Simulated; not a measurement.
# Zr3Ge: the cost of one run

Computed with an electronic-structure code (DFT PBE, scalar-relativistic, plane waves, PAW, unless a step's input says otherwise).

1 further run of the same task is left out (set aside as unsound or not needed).

### 1 The system as given

Symmetry: Fm-3m, No. 225, cubic system. Conventional cell: a = 6.888 Å, b = 6.888 Å, c = 6.888 Å, α = 90.00°, β = 90.00°, γ = 90.00°. Zr (site symmetry -43m) is surrounded by 4 Zr at 2.98 Å and 4 Ge at 2.98 Å. Zr (site symmetry m-3m) has 8 Zr at 2.98 Å as nearest neighbours. Around Ge (site symmetry m-3m) lie 8 Zr at 2.98 Å.

As a file:

```xyz
4
Lattice="0.0000 3.4440 3.4440 3.4440 0.0000 3.4440 3.4440 3.4440 0.0000" Properties=species:S:1:pos:R:3 pbc="T T T"
Zr    1.7220    1.7220    1.7220
Zr    5.1659    5.1659    5.1659
Zr    3.4440    3.4440    3.4440
Ge    0.0000    0.0000    0.0000
```

The cell was relaxed beforehand at this level, from a database cell with other species swapped in; it needn't be the stable form of this composition. At a tolerance of 0.05 Å it has space group Fm-3m (No. 225); it has 20.42 Å³/atom, an uncorrected energy of -0.18 eV/atom over the elements.

### 2 Static run: bands, density of states and charges

input.yaml reads:

```yaml
crystal:
  lattice:
    - [0.0, 3.4439638995, 3.4439638995]
    - [3.4439638995, 0.0, 3.4439638995]
    - [3.4439638995, 3.4439638995, 0.0]
  atoms:
    - { symbol: Zr, position: [0.25, 0.25, 0.25] }
    - { symbol: Zr, position: [0.75, 0.75, 0.75] }
    - { symbol: Zr, position: [0.5, 0.5, 0.5], spin: 0.35 }
    - { symbol: Ge, position: [0.0, 0.0, 0.0] }
basis:
  ecutwfc: 420
kpoints:
  mp_grid: { grid: [12, 12, 12] }
  band_path:
    path:
      - [[0.0, 0.0, 0.0], [0.5, 0.0, 0.5], [0.625, 0.25, 0.625]]
      - [[0.375, 0.375, 0.75], [0.0, 0.0, 0.0], [0.5, 0.5, 0.5], [0.5, 0.25, 0.75], [0.5, 0.0, 0.5]]
    npoints: 14
hamiltonian:
  xc: pbe
scf:
  occupations: { method: gaussian, width: 0.1 }
  n_extra_bands: 10
output:
  forces: true
  stress: true
  eigenvalues: true
  populations: true
  dos: { projected: true, de: 0.02, nscf_kmesh: { grid: [15, 15, 15] } }
  bader: true
  write_density: true
  write_potential: true
  elf: true
  volumetric_format: npy
magnetization:
  spin_polarized: true
checkpoint:
  read: start.run
  write: ck
  compress: false
  write_wavefunctions: false
  write_every: 100000
```

The run is started by

```console
dft run input.yaml --threads 1 --pin off --max-ram 2048MiB --backend cpu --events-out ev --progress --plain --runs-dir out
```

Q: Estimate wall time and peak memory on 1 thread of Arm Neoverse V2, shared host.

About 76 s, with a peak of 0.57 GiB.
